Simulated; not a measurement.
# A two-dimensional sheet of AlN of the honeycomb type: a line through an energy map

One line of a two-coordinate grid on a two-dimensional sheet of AlN of the honeycomb type (2 atoms in the cell): buckling: height of Al1 above N2 is varied, at lattice constant a of the sheet (both vectors scaled alike) = 3.183 Å.

Program: an electronic-structure code. Level of theory: DFT PBE, scalar-relativistic, plane waves, PAW. These are calculated values, not measurements.

28 further runs of the same task are left out: 28 set aside as unsound or not needed. Runs told in other sessions of the task aren't counted.

## 1. The starting structure

The structure is hexagonal, space group P-6m2 (No. 187). Conventional cell: a = 3.183 Å, b = 3.183 Å, c = 28.000 Å, α = 90.00°, β = 90.00°, γ = 120.00°. Al (site symmetry -6m2) is surrounded by 3 N at 1.84 Å. Around N (site symmetry -6m2) lie 3 Al at 1.84 Å.

Structure file:

```xyz
2
Lattice="3.1830 0.0000 0.0000 -1.5915 2.7566 0.0000 0.0000 0.0000 28.0000" Properties=species:S:1:pos:R:3 pbc="T T T"
Al    0.0000    1.8377   14.0000
N     1.5915    0.9189   14.0000
```

This is the geometry of the first run shown, built on a cell relaxed beforehand with the same method.

## 2. What is varied

Atoms count from 1 in the order of the input.

The lattice constant and the buckling of a sheet are varied, nothing relaxed.

- lattice constant a of the sheet (both vectors scaled alike): 8 values from 2.931 to 3.283 Å
- buckling: height of Al1 above N2: 8 values from 0.000 to 1.000 Å

Nothing else is relaxed. Points are written as (first, second).

## 3. Point (3.183 Å, 0.000 Å)

The sheet is isolated along c: the input cuts the Coulomb interaction between periodic copies.

Contents of input.yaml:

```yaml
crystal:
  lattice:
    - [3.183, 0.0, 0.0]
    - [-1.5915, 2.7565588602, 0.0]
    - [0.0, 0.0, 28.0]
  atoms:
    - { symbol: Al, position: [0.3333333333, 0.6666666667, 0.5] }
    - { symbol: "N", position: [0.6666666667, 0.3333333333, 0.5] }
  periodic: [true, true, false]
basis:
  ecutwfc: 420
kpoints:
  mp_grid: { grid: [9, 9, 1] }
hamiltonian:
  xc: pbe
  pseudopotentials: { kind: paw, paw: { folder: soft_1 } }
scf:
  occupations: { method: gaussian, width: 0.02 }
output:
  forces: true
  stress: true
  eigenvalues: true
```

Run with:

```sh
dft run input.yaml --threads 1 --pin off --max-ram 3072MiB --backend cpu --events-out ev --progress --plain --runs-dir out
```

Standard output:

```text
Warning: RAYON_NUM_THREADS=1 ignored (pool sized by the plan → 1); use --threads N
Engine: dft, aarch64-unknown-linux-gnu
Pseudopotentials: kind: paw
Pseudopotential: Al, paw, valence charge 3, recommended cutoff 420 eV (normal), <dir>
Pseudopotential: N, paw, valence charge 5, recommended cutoff 420 eV (normal), <dir>
Functional definition: PBE
  parameter kappa = 0.804
  parameter beta = 0.06672455060314922
  exchange = pbe_x(kappa = kappa, mu = beta*pi^2/3)
  correlation = pbe_c(beta = beta)
Crystal: 2 atoms, lattice volume = 245.676 Å³
Basis set: ecut = 420 eV, 4857 PW (Γ), exchange–correlation on 48×48×384 points (8 copies of the dense FFT grid, shifted against one another)
Bands: 8, of which v1, the nominal top of the filled ones, is band 4 counted from 1 (3 counted from 0)
Symmetry: 12 space group operations
Space group: P-6m2 (ITA 187), of the structure as read, at distance tolerance 6.3e-5 Å
k-points: 12 of 81 (time reversal used)
Non-local potential: Al, projectors of the file, l = 0: 2, l = 1: 2, l = 2: 1
Non-local potential: N, projectors of the file, l = 0: 2, l = 1: 2, l = 2: 1
PAW form: soft (Blöchl's): semilocal exchange-correlation on the pseudo side does not see the compensation charge
PAW one-centre angular grid: Al, 110 points (default); XC on 64 Gauss nodes
PAW one-centre angular grid: N, 110 points (default); XC on 64 Gauss nodes
Initial density: superposition of atomic densities (neutral atoms: chi_scale 0, normalization atom)
Initial wavefunctions: pseudopotential atomic-orbital guess
Functional: x = pbe(κ = 0.804, μ = 0.2195149727645171), c = pbe(β = 0.06672455060314922)
SCF iter   1: F=—  HF=-926.877916 eV  |F-HF|=—  |Δ(HF+E_count)|=         —  Δρ=5.98e-2  dr2=1.25e1  ethr=3.10e-3  ⟨swp⟩=11.0  Hψ=1225  notcnv=0
preconditioner: auto → none  [insulator: Δε(μ)=5.669 eV  Ē_g=14.793 eV  σ=0.020 eV  W_gap=1.00  n_scr=12 (ndim 8)  ℏωp=6.7 eV  f_vac=0.783  D(μ)=0.00/eV (n_scr^D=0)  ε∞_Penn≈1.2]
SCF iter   2: F=—  HF=-924.267940 eV  |F-HF|=—  |Δ(HF+E_count)|=    2.61e0  Δρ=4.47e-2  dr2=3.97e0  ethr=3.10e-3  ⟨swp⟩=4.8  Hψ=440  notcnv=0
SCF iter   3: F=—  HF=-923.245914 eV  |F-HF|=—  |Δ(HF+E_count)|=    1.02e0  Δρ=9.46e-3  dr2=1.69e-1  ethr=3.10e-3  ⟨swp⟩=3.9  Hψ=339  notcnv=0
SCF iter   4: F=—  HF=-923.219534 eV  |F-HF|=—  |Δ(HF+E_count)|=   2.64e-2  Δρ=3.19e-3  dr2=4.31e-2  ethr=2.12e-3  ⟨swp⟩=4.6  Hψ=309  notcnv=0
SCF iter   5: F=—  HF=-923.208509 eV  |F-HF|=—  |Δ(HF+E_count)|=   1.10e-2  Δρ=1.31e-3  dr2=7.29e-3  ethr=5.38e-4  ⟨swp⟩=3.7  Hψ=201  notcnv=0
SCF iter   6: F=—  HF=-923.206296 eV  |F-HF|=—  |Δ(HF+E_count)|=   2.21e-3  Δρ=1.59e-4  dr2=5.49e-5  ethr=9.12e-5  ⟨swp⟩=4.2  Hψ=244  notcnv=0
SCF iter   7: F=—  HF=-923.206242 eV  |F-HF|=—  |Δ(HF+E_count)|=   5.44e-5  Δρ=5.40e-5  dr2=9.66e-6  ethr=6.87e-7  ⟨swp⟩=2.9  Hψ=192  notcnv=0
SCF iter   8: F=-923.206239 eV  HF=-923.206239 eV  |F-HF|=4.88e-8  |Δ(HF+E_count)|=   2.35e-6  Δρ=5.50e-6  dr2=6.88e-8  ethr=1.25e-9  ⟨swp⟩=9.7  Hψ=1051  notcnv=0
SCF 1 converged in 8 iterations: F = -923.206239 eV  dr2 = 6.88e-8
SCF converged after 8 iterations
Free energy (F): -923.206239 eV
Harris-Foulkes:  -923.206239 eV  (|F-HF|=4.88e-8)
Internal energy: -923.206239 eV  (E = F + TS)
E sigma→0 (E₀):  -923.206239 eV
Fermi energy:    -3.941380 eV
--- Per-component energies (eV) ---
  E_band       = -80.054373
  E_kinetic    = 151.109741
  E_local      = -4463.373654  (includes V_loc(G=0)·N_el)
  E_nonlocal   = 44.679413
  E_hartree    = 2157.516351
  E_xc         = -96.708725
  E_vxc        = -103.754777  (∫ρ·V_xc dr)
  E_paw        = -597.544081  (= ΣΔE_a)
  E_vpaw       = -23.755993  (= ΣTr[D̂ρ^β])
  E_aug_tail   = 0.000865  (compensation charges beyond the density's cutoff)
  E_ewald      = 1881.113850
  E_smearing   = -0.000000  (= −TS)
  E_closure    = -0.000000  (closes the sum)
  Σ components = -923.206239   (vs F -923.206239, Δ=0.00e0)
--- Forces (eV/Å), atoms counted from 1 ---
  atom   1  Al     0.00000000    -0.00000000     0.00000000
  atom   2  N      0.00000000     0.00000000     0.00000000
  max |Σ_I F_I| component: 7.40e-17 eV/Å
--- 2D stress c σ (N/m, compression-positive) ---
       -3.405125       0.000000       0.000000
        0.000000      -3.405125       0.000000
        0.000000       0.000000       0.000000
  P = ½ c Tr σ = -3.4051 N/m
--- Band table (eV; the first three rows and the last of 12) ---
  k-point 0: bands = ["-18.8425", "-7.4564", "-6.0785", "-6.0785", "-2.5764", "-0.4721 (-0.4731°)", "0.0600", "0.4052"]
  k-point 1: bands = ["-18.7202", "-7.2955", "-6.7207", "-6.1744", "-2.1182", "-0.2869 (-0.2876°)", "0.3331", "0.6279"]
  k-point 2: bands = ["-18.3854", "-7.9941", "-6.8411", "-6.4028", "-1.2021", "0.1575 (0.1574°)", "1.0897", "1.2717"]
  k-point 11: bands = ["-17.3893", "-9.1718", "-8.8311", "-5.3065", "0.4775", "2.4294", "2.8588", "3.5521"]
  ° read free of the cell's end (the report's vacuum.weakly_bound_levels)
```

Run time: 3.2 s. Hardware: 1 thread of Arm Neoverse V2, shared host; peak memory 0.37 GiB.

From the log: gap on the mesh 2.73 eV; ionisation potential 5.31 eV; electron affinity 2.58 eV.

## 4. Point (3.183 Å, 0.143 Å)

input.yaml: that of step 3 with these lines changed.

```diff
@@ -6,4 +6,4 @@
   atoms:
-    - { symbol: Al, position: [0.3333333333, 0.6666666667, 0.5] }
-    - { symbol: "N", position: [0.6666666667, 0.3333333333, 0.5] }
+    - { symbol: Al, position: [0.3333333333, 0.6666666667, 0.5025535714] }
+    - { symbol: "N", position: [0.6666666667, 0.3333333333, 0.4974464286] }
   periodic: [true, true, false]
```

Run with:

```sh
dft run input.yaml --threads 1 --pin off --max-ram 3072MiB --backend cpu --events-out ev --progress --plain --runs-dir out
```

Standard output, cut to the lines that bear on the results:

```text
[...]
SCF converged after 10 iterations
Free energy (F): -923.143939 eV
[...]
E sigma→0 (E₀):  -923.143939 eV
Fermi energy:    -4.050454 eV
[...]
--- Forces (eV/Å), atoms counted from 1 ---
  atom   1  Al    -0.00000000    -0.00000000    -0.86976132
  atom   2  N      0.00000000     0.00000000     0.86973003
[...]
--- 2D stress c σ (N/m, compression-positive) ---
       -3.520483       0.000000       0.000000
        0.000000      -3.520483       0.000000
        0.000000       0.000000       0.000000
  P = ½ c Tr σ = -3.5205 N/m
--- Band table (eV; the first three rows and the last of 12) ---
  k-point 0: bands = ["-18.8605", "-7.5310", "-6.0688", "-6.0688", "-2.7562", "-0.6271 (-0.6380°)", "-0.0567", "0.3910"]
[...]
  ° read free of the cell's end (the report's vacuum.weakly_bound_levels)
```

Wall time 4.1 s (1 thread of Arm Neoverse V2, shared host); peak memory 0.37 GiB.

This gives gap on the mesh 2.59 eV; ionisation potential 4.85 eV (top face), 5.84 eV (bottom face); electron affinity 2.26 eV (top face), 3.25 eV (bottom face).

## 5. Changing settings: xc pbesol, dispersion d3bjatm, ecutwfc left out

input.yaml: that of step 4 with these lines changed.

```diff
@@ -9,4 +9,2 @@
   periodic: [true, true, false]
-basis:
-  ecutwfc: 420
 kpoints:
@@ -14,4 +12,5 @@
 hamiltonian:
-  xc: pbe
+  xc: pbesol
   pseudopotentials: { kind: paw, paw: { folder: soft_1 } }
+  dispersion: d3bjatm
 scf:
@@ -20,3 +19,3 @@
   forces: true
+  eigenvalues: true
   stress: true
-  eigenvalues: true
```

Run with:

```sh
dft run input.yaml --threads 1 --pin off --max-ram 3072MiB --backend cpu --events-out ev --progress --plain --runs-dir out
```

Standard output, cut to the lines that bear on the results:

```text
Warning: <dir> the record states the generating functional pbe (its physics header spells it `PBE`), which answers neither for hamiltonian.xc's functional nor for the pbesol family's — results may be inconsistent (PPs are generated against a specific XC)
[...]
Warning: RAYON_NUM_THREADS=1 ignored (pool sized by the plan → 1); use --threads N
[...]
[... 3 set-up lines as earlier in the session ...]
Functional definition: PBEsol
[...]
Crystal: 2 atoms, lattice volume = 245.676 Å³
Basis set: ecut = 420 eV, 4857 PW (Γ), exchange–correlation on 48×48×384 points (8 copies of the dense FFT grid, shifted against one another)
Bands: 8, of which v1, the nominal top of the filled ones, is band 4 counted from 1 (3 counted from 0)
Symmetry: 6 space group operations
Space group: P3m1 (ITA 156), of the structure as read, at distance tolerance 6.3e-5 Å
k-points: 12 of 81 (time reversal used)
[...]
SCF iter   1: F=—  HF=-908.258223 eV  |F-HF|=—  |Δ(HF+E_count)|=         —  Δρ=5.71e-2  dr2=1.18e1  ethr=3.10e-3  ⟨swp⟩=11.5  Hψ=1267  notcnv=0
[...]
SCF iter  10: F=-904.776245 eV  HF=-904.776245 eV  |F-HF|=7.96e-11  |Δ(HF+E_count)|=   5.73e-8  Δρ=4.73e-7  dr2=5.14e-10  ethr=1.25e-9  ⟨swp⟩=9.8  Hψ=900  notcnv=0
[...]
SCF converged after 10 iterations
Free energy (F): -904.776245 eV
[...]
E sigma→0 (E₀):  -904.776245 eV
Fermi energy:    -4.128848 eV
[...]
--- Forces (eV/Å), atoms counted from 1 ---
  atom   1  Al    -0.00000000    -0.00000000    -0.88316108
  atom   2  N      0.00000000     0.00000000     0.88314529
[...]
--- 2D stress c σ (N/m, compression-positive) ---
       -4.592578       0.000000       0.000000
        0.000000      -4.592578       0.000000
        0.000000       0.000000       0.000000
  P = ½ c Tr σ = -4.5926 N/m
--- Band table (eV; the first three rows and the last of 12) ---
  k-point 0: bands = ["-18.9046", "-7.6415", "-6.1555", "-6.1555", "-2.8204", "-0.5990 (-0.6127°)", "-0.0412", "0.4077"]
[...]
  ° read free of the cell's end (the report's vacuum.weakly_bound_levels)
```

Wall time 3.5 s (1 thread of Arm Neoverse V2, shared host); peak memory 0.37 GiB.

| run | ending | energy change | gap (eV) | force (eV/Å) | cycles | time |
| --- | --- | --- | --- | --- | --- | --- |
| step 4 | converged | - | 2.59 | 0.87 | 10 | 4.1 s |
| variant | converged | not comparable | 2.62 | 0.88 | 10 | 3.5 s |

A change of functional puts the total energy on another scale; the gap on the mesh goes from 2.59 to 2.62 eV. The dispersion term changed too.

## 6. Point (3.183 Å, 0.286 Å)

input.yaml: that of step 4 with these lines changed.

```diff
@@ -6,4 +6,4 @@
   atoms:
-    - { symbol: Al, position: [0.3333333333, 0.6666666667, 0.5025535714] }
-    - { symbol: "N", position: [0.6666666667, 0.3333333333, 0.4974464286] }
+    - { symbol: Al, position: [0.3333333333, 0.6666666667, 0.5051071429] }
+    - { symbol: "N", position: [0.6666666667, 0.3333333333, 0.4948928571] }
   periodic: [true, true, false]
@@ -22 +22,5 @@
   eigenvalues: true
+  write_density: true
+  write_potential: true
+  elf: true
+  volumetric_format: npy
```

Run with:

```sh
dft run input.yaml --threads 1 --pin off --max-ram 3072MiB --backend cpu --events-out ev --progress --plain --runs-dir out
```

Standard output:

```text
[... 37 lines left out ...]
SCF 1 converged in 12 iterations: F = -922.958083 eV  dr2 = 5.41e-9
WARN: The output density's exchange-correlation potential varies sharply where the density is thin. Do not read a vacuum level from v_tot or v_xc, or from such a field of the output density. On a cell that repeats whose density bears no net charge and no dipole along the vacuum's axis use v_es (v_loc + v_h of the components); under efield.dipole_correction with no amplitude use v_es + v_field, which holds any external_charges[].barrier, or the levels of the report's work_function block, which leave it out; under a non-zero efield.amplitude the vacuum is tilted and has no level; on a cell that repeats and bears such a dipole with no correction it is tilted too, and efield.dipole_correction with no amplitude gives each side of its ramp a level where efield: is served; in a cell that repeats whose density bears a net charge (total_charge, or a fill off its count) it is curved and has none; of a slab under crystal.periodic whose density bears no net charge use v_es, which has a level on each side, short of where the two are joined; of another it falls or rises all the way out and has none; of a slab beside external_charges read slab_vacuum_level instead, which it has where they leave it neutral. The grid or the basis barely resolves most such structure, and the values can differ between equally converged runs; as a rule a tighter scf.convergence.dr2_threshold does not remove it. Where the density itself ripples (under the LDA too) a higher basis.ecutwfc lessens it. The files hold the spikes' plane waves up to the density's cutoff. Files: v_tot_of_output_density and the like, and their columns of v_z.tsv (output.write_potential); v_xc_of_output_density and the like, and their columns of v_comp_z.tsv (output.write_potential_components). Measured: with its Gaussian average of σ = 0.25 Å subtracted twice, the exchange-correlation potential is over 0.1 eV at 1 of the grid points where the equally averaged density (valence and model cores) is under 1e-3 e/Å³, and 0.139 eV at the most among them, at an averaged density of 1.4e-7 e/Å³. The input density's (outcome.potential() and, of a run that writes arrays, v_tot and v_xc) is over 0.1 eV, so measured, at 3 points of its own thin density, 0.127 eV at the most. See output.write_potential in the manual, Limitations
SCF converged after 12 iterations
Free energy (F): -922.958083 eV
Harris-Foulkes:  -922.958083 eV  (|F-HF|=4.24e-9)
Internal energy: -922.958083 eV  (E = F + TS)
E sigma→0 (E₀):  -922.958083 eV
Fermi energy:    -4.310825 eV
--- Per-component energies (eV) ---
  E_band       = -80.515533
  E_kinetic    = 149.854181
  E_local      = -4449.192412  (includes V_loc(G=0)·N_el)
  E_nonlocal   = 44.759424
  E_hartree    = 2150.448695
  E_xc         = -96.361246
  E_vxc        = -103.304032  (∫ρ·V_xc dr)
  E_paw        = -597.320122  (= ΣΔE_a)
  E_vpaw       = -23.529303  (= ΣTr[D̂ρ^β])
  E_aug_tail   = 0.000851  (compensation charges beyond the density's cutoff)
  E_ewald      = 1874.852546
  E_smearing   = -0.000000  (= −TS)
  E_closure    = -0.000000  (closes the sum)
  Σ components = -922.958083   (vs F -922.958083, Δ=0.00e0)
--- Forces (eV/Å), atoms counted from 1 ---
  atom   1  Al    -0.00000000    -0.00000000    -1.72814083
  atom   2  N      0.00000000     0.00000000     1.72809998
  max |Σ_I F_I| component: 4.08e-5 eV/Å
--- 2D stress c σ (N/m, compression-positive) ---
       -3.839796       0.000000       0.000000
        0.000000      -3.839796       0.000000
        0.000000       0.000000       0.000000
  P = ½ c Tr σ = -3.8398 N/m
--- Band table (eV; the first three rows and the last of 12) ---
  k-point 0: bands = ["-18.8987", "-7.7414", "-6.0281", "-6.0281", "-3.1712", "-0.9802 (-1.0080°)", "-0.3538", "0.4671"]
  k-point 1: bands = ["-18.7773", "-7.6002", "-6.6548", "-6.1275", "-2.8089", "-0.6942 (-0.7347°)", "-0.0783", "0.6653"]
  k-point 2: bands = ["-18.4451", "-8.0366", "-7.0273", "-6.3638", "-2.1323", "0.0728 (0.0170°?)", "0.6768", "1.1426"]
  k-point 11: bands = ["-17.4588", "-9.1766", "-8.8231", "-5.4506", "-0.5146", "1.4370", "3.3147", "3.8029"]
  ° read free of the cell's end (the report's vacuum.weakly_bound_levels)
  °? not known for the slab's own: over its row's bound_up_to_ev there, or no deeper under its free states than its continued_xc_part_ev in size
```

Run time: 4.9 s. Hardware: 1 thread of Arm Neoverse V2, shared host; peak memory 0.39 GiB.

Read from this run: gap on the mesh 2.28 eV; ionisation potential 4.51 eV (top face), 6.39 eV (bottom face); electron affinity 2.23 eV (top face), 4.11 eV (bottom face).

Plane-averaged electrostatic potential energy of an electron across the slab, counted from the valence-band top:

(z (Å), V (eV)): (7.88, 6.39), (8.17, 6.39), (8.46, 6.39), (8.75, 6.39), (9.04, 6.39), (9.33, 6.39), (9.62, 6.39), (9.92, 6.39), (10.21, 6.39), (10.50, 6.39), (10.79, 6.39), (11.08, 6.38), (11.38, 6.37), (11.67, 6.35), (11.96, 6.29), (12.25, 6.14), (12.54, 5.79), (12.83, 4.90), (13.12, 2.68), (13.42, -3.35), (13.71, -8.34), (14.00, -8.20), (14.29, -5.40), (14.58, -2.93), (14.88, -0.72), (15.17, 1.98), (15.46, 3.29), (15.75, 3.92), (16.04, 4.23), (16.33, 4.38), (16.62, 4.45), (16.92, 4.48), (17.21, 4.50), (17.50, 4.50), (17.79, 4.51), (18.08, 4.51), (18.38, 4.51), (18.67, 4.51), (18.96, 4.51), (19.25, 4.51), (19.54, 4.51), (19.83, 4.51), (20.12, 4.51)

Density in a lattice plane of the grid's cell (edges 3.18 and 28.00 Å, at 0.333 of the third edge), which holds N.

Ten even steps from ' ' (0.00 e/Å³) to '@' (3.31 e/Å³):
```
            
            
            
            
            
            
            
            
            
..  ..**@@**
            
            
            
            
            
            
            
            
            
            
```
Columns run along the first of these edges and rows up along the second, over one cell in 6 and 20 even steps from the bottom left corner. Atoms in the plane (fractional): N at (0.67, 0.49).

ELF in the same plane.

Ten even steps from '0' (0.00) to '9' (0.80):
```
000000
000000
000000
000000
000000
000000
000000
000000
424555
918919
202676
000000
000000
000000
000000
000000
000000
000000
000000
000000
```
Columns run along the first of these edges and rows up along the second, over one cell in 6 and 20 even steps from the bottom left corner. Atoms in the plane (fractional): N at (0.67, 0.49).

Both are smooth fields of the valence electrons: close to the nuclei they are not physical.

The highest ELF values outside the cores: 0.89 on the N–Al line, 0.8 Å from N.

## 7. Point (3.183 Å, 0.429 Å)

Contents of input.yaml:

```yaml
crystal:
  lattice:
    - [3.183, 0.0, 0.0]
    - [-1.5915, 2.7565588602, 0.0]
    - [0.0, 0.0, 28.0]
  atoms:
    - { symbol: Al, position: [0.3333333333, 0.6666666667, 0.5076607143] }
    - { symbol: "N", position: [0.6666666667, 0.3333333333, 0.4923392857] }
  periodic: [true, true, false]
basis:
  ecutwfc: 420
kpoints:
  mp_grid: { grid: [9, 9, 1] }
hamiltonian:
  xc: pbe
  pseudopotentials: { kind: paw, paw: { folder: soft_1 } }
scf:
  occupations: { method: gaussian, width: 0.02 }
output:
  forces: true
  stress: true
  eigenvalues: true
```

Run with:

```sh
dft run input.yaml --threads 1 --pin off --max-ram 3072MiB --backend cpu --events-out ev --progress --plain --runs-dir out
```

Standard output, cut to the lines that bear on the results:

```text
Warning: RAYON_NUM_THREADS=1 ignored (pool sized by the plan → 1); use --threads N
[...]
[... 4 set-up lines as earlier in the session ...]
[...]
Crystal: 2 atoms, lattice volume = 245.676 Å³
Basis set: ecut = 420 eV, 4857 PW (Γ), exchange–correlation on 48×48×384 points (8 copies of the dense FFT grid, shifted against one another)
Bands: 8, of which v1, the nominal top of the filled ones, is band 4 counted from 1 (3 counted from 0)
[... 2 set-up lines as earlier in the session ...]
k-points: 12 of 81 (time reversal used)
[...]
SCF iter   1: F=—  HF=-926.209248 eV  |F-HF|=—  |Δ(HF+E_count)|=         —  Δρ=5.76e-2  dr2=1.40e1  ethr=3.10e-3  ⟨swp⟩=10.7  Hψ=1223  notcnv=0
[...]
SCF iter  10: F=-922.649520 eV  HF=-922.649520 eV  |F-HF|=5.69e-10  |Δ(HF+E_count)|=   1.69e-7  Δρ=6.32e-7  dr2=1.57e-9  ethr=1.14e-9  ⟨swp⟩=7.7  Hψ=666  notcnv=0
[...]
SCF converged after 10 iterations
Free energy (F): -922.649520 eV
[...]
E sigma→0 (E₀):  -922.649520 eV
Fermi energy:    -4.620693 eV
[...]
--- Forces (eV/Å), atoms counted from 1 ---
  atom   1  Al    -0.00000000    -0.00000000    -2.59078981
  atom   2  N      0.00000000     0.00000000     2.59079714
[...]
--- 2D stress c σ (N/m, compression-positive) ---
       -4.285826       0.000000       0.000000
        0.000000      -4.285826       0.000000
        0.000000       0.000000       0.000000
  P = ½ c Tr σ = -4.2858 N/m
--- Band table (eV; the first three rows and the last of 12) ---
  k-point 0: bands = ["-18.9187", "-8.0527", "-5.9301", "-5.9301", "-3.6414", "-1.3454 (-1.3751°)", "-0.6824", "0.3259"]
[...]
  ° read free of the cell's end (the report's vacuum.weakly_bound_levels)
```

Run time: 4.9 s. Hardware: 1 thread of Arm Neoverse V2, shared host; peak memory 0.38 GiB.

Read from this run: gap on the mesh 1.96 eV; ionisation potential 4.29 eV (top face), 6.91 eV (bottom face); electron affinity 2.33 eV (top face), 4.95 eV (bottom face).

[end of part 1 of 2]
